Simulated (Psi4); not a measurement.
**GeO (SMILES [O]=[Ge]) at HF/def2-TZVPD (ints tolerance 1e-06, sweep point 3)**

Aim: the vertical ionisation energy of GeO at HF/def2-TZVPD (ints tolerance 1e-06, sweep point 3), from 2 runs. 

The calculation is run with Psi4 1.11.

4 further runs of the same task are left out: 4 set aside as unsound or not needed.

## 1. Starting point

The species is GeO (2 atoms), meant as a singlet with charge 0. SMILES: `[O]=[Ge]`. Geometry: relaxed at PBE0-D4/def2-TZVP.

Bond lengths: O1–Ge2 1.623 Å.

## 2. The energy at HF/def2-TZVPD (ints tolerance 1e-06, sweep point 3)

geo.in

```
memory 1600 mb

molecule {
  0 1
  O      0.000000     0.000000    -0.023040
  Ge     0.000000     0.000000     1.599530
  units angstrom
  symmetry c1
}

set basis def2-TZVPD
set reference rhf
set puream true
set scf_type direct
set ints_tolerance 1e-06
set maxiter 60

e_tot, wfn = energy('hf', return_wfn=True)
```

Run with:

```
$ psi4 geo.in geo.out -n 1
```

geo.out:

```text
[...]
  Running in c1 symmetry.
[...]
  Nuclear repulsion =   83.490614230215044
[...]
  Multiplicity = 1
[...]
  Nalpha       = 20
  Nbeta        = 20
[...]
    Number of basis functions: 94
[...]
   @DF-RHF iter   1: -2149.27432267235918   -3.74952e+00   2.76598e-02 DIIS/ADIIS
[...]
   @RHF iter  10: -2150.25381067102535   -1.31326e-08   3.00306e-07 DIIS
[...]
    Orbital Energies [Eh]
    ---------------------
    Doubly Occupied:
       1A   -405.267128     2A    -52.174342     3A    -46.261713
       4A    -46.261713     5A    -46.258506     6A    -20.530114
       7A     -7.219266     8A     -5.194111     9A     -5.194111
      10A     -5.185965    11A     -1.670663    12A     -1.670663
      13A     -1.669014    14A     -1.661564    15A     -1.661564
      16A     -1.224493    17A     -0.610490    18A     -0.448728
      19A     -0.448728    20A     -0.425730
[...]
  @RHF Final Energy: -2150.25381067102535
   => Energetics <=
    Nuclear Repulsion Energy =             83.4906142302150442
    One-Electron Energy =               -3165.4116367502974754
    Two-Electron Energy =                 931.6672118490570256
    Total Energy =                      -2150.2538106710253487
[...]
 Multipole Moments:
 ------------------------------------------------------------------------------------
     Multipole            Electronic (a.u.)      Nuclear  (a.u.)        Total (a.u.)
 ------------------------------------------------------------------------------------
 L = 1.  Multiply by 2.5417464519 to convert [e a0] to [Debye]
 Dipole X            :         -0.0000000            0.0000000           -0.0000000
 Dipole Y            :         -0.0000000            0.0000000           -0.0000000
 Dipole Z            :          4.3670418           -2.7121121            1.6549297
 Magnitude           :                                                    1.6549297
[...]
```

It took 4.8 s on 1 thread of Intel Xeon at 2.70GHz, shared host; peak memory 0.24 GiB.

## 3. The doublet cation

calc.in

```
memory 1.6 GB

molecule molecule1 {
  1 2
  O      0.000000     0.000000    -0.023040
  Ge     0.000000     0.000000     1.599530
  symmetry c1
}

set basis def2-TZVPD
set reference uhf
set puream true
set scf_type direct
set ints_tolerance 1e-06
set maxiter 100

energy_value = energy("hf")
print_variables()
```

Run with:

```
$ psi4 -i calc.in -o calc.out -n 1
```

calc.out:

```text
[...]
  Running in c1 symmetry.
[...]
  Nuclear repulsion =   83.490614230215044
[...]
  Multiplicity = 2
[...]
  Nalpha       = 20
  Nbeta        = 19
[...]
    Number of basis functions: 94
[...]
   @DF-UHF iter   1: -2148.98138789662926   -3.45658e+00   2.69530e-02 ADIIS/DIIS
[...]
   @UHF iter  15: -2149.90063636081595   -1.25397e-08   3.08070e-07 DIIS
[...]
   @S^2 Observed:                7.962331204E-01
[...]
    Orbital Energies [Eh]
    ---------------------
    Alpha Occupied:
       1A   -405.602924     2A    -52.506554     3A    -46.593059
       4A    -46.592932     5A    -46.592932     6A    -20.902111
       7A     -7.550635     8A     -5.523992     9A     -5.520608
      10A     -5.520608    11A     -2.010081    12A     -1.995455
      13A     -1.995455    14A     -1.994501    15A     -1.994501
      16A     -1.630139    17A     -1.019462    18A     -0.833689
      19A     -0.833689    20A     -0.769114
    Alpha Virtual:
      21A     -0.227415    22A     -0.227415    23A     -0.108459
      24A     -0.088055    25A     -0.026011    26A     -0.026011
[...]
  @UHF Final Energy: -2149.90063636081595
   => Energetics <=
    Nuclear Repulsion Energy =             83.4906142302150442
    One-Electron Energy =               -3152.1267373066930304
    Two-Electron Energy =                 918.7354867156619775
    Total Energy =                      -2149.9006363608159518
  UHF NO Occupations:
  HONO-2 :   18  A 1.9956928
  HONO-1 :   19  A 1.9866257
[...]
 Multipole Moments:
 ------------------------------------------------------------------------------------
     Multipole            Electronic (a.u.)      Nuclear  (a.u.)        Total (a.u.)
 ------------------------------------------------------------------------------------
 L = 1.  Multiply by 2.5417464519 to convert [e a0] to [Debye]
 Dipole X            :         -0.0000000            0.0000000           -0.0000000
 Dipole Y            :          0.0000000            0.0000000            0.0000000
 Dipole Z            :          3.7646254           -2.7121121            1.0525134
 Magnitude           :                                                    1.0525134
[...]
```

Wall time 5.1 s (1 thread of Intel Xeon at 2.70GHz, shared host); peak memory 0.24 GiB.

## 4. Outcome

Level: HF/def2-TZVPD (ints tolerance 1e-06, sweep point 3).

| quantity | value |
| --- | --- |
| singlet GeO: total energy | -2150.25381 Eh |
| singlet GeO: dipole moment | 4.21 D |
| singlet GeO: HOMO energy | -11.58 eV |
| singlet GeO: LUMO energy | 0.70 eV |
| singlet GeO: HOMO–LUMO gap | 12.28 eV |
| doublet cation: total energy | -2149.90064 Eh |
| doublet cation: HOMO energy (highest over α and β) | -20.93 eV |
| doublet cation: LUMO energy (lowest over α and β) | -7.64 eV |
| doublet cation: ⟨S²⟩ | 0.796 |
| vertical ionisation energy (to the doublet cation) | 9.610 eV |

In words: The vertical ionisation energy comes to 9.61 eV (927 kJ/mol). −ε(HOMO) before ionisation, 11.58 eV, is 1.97 eV above this ionisation energy.
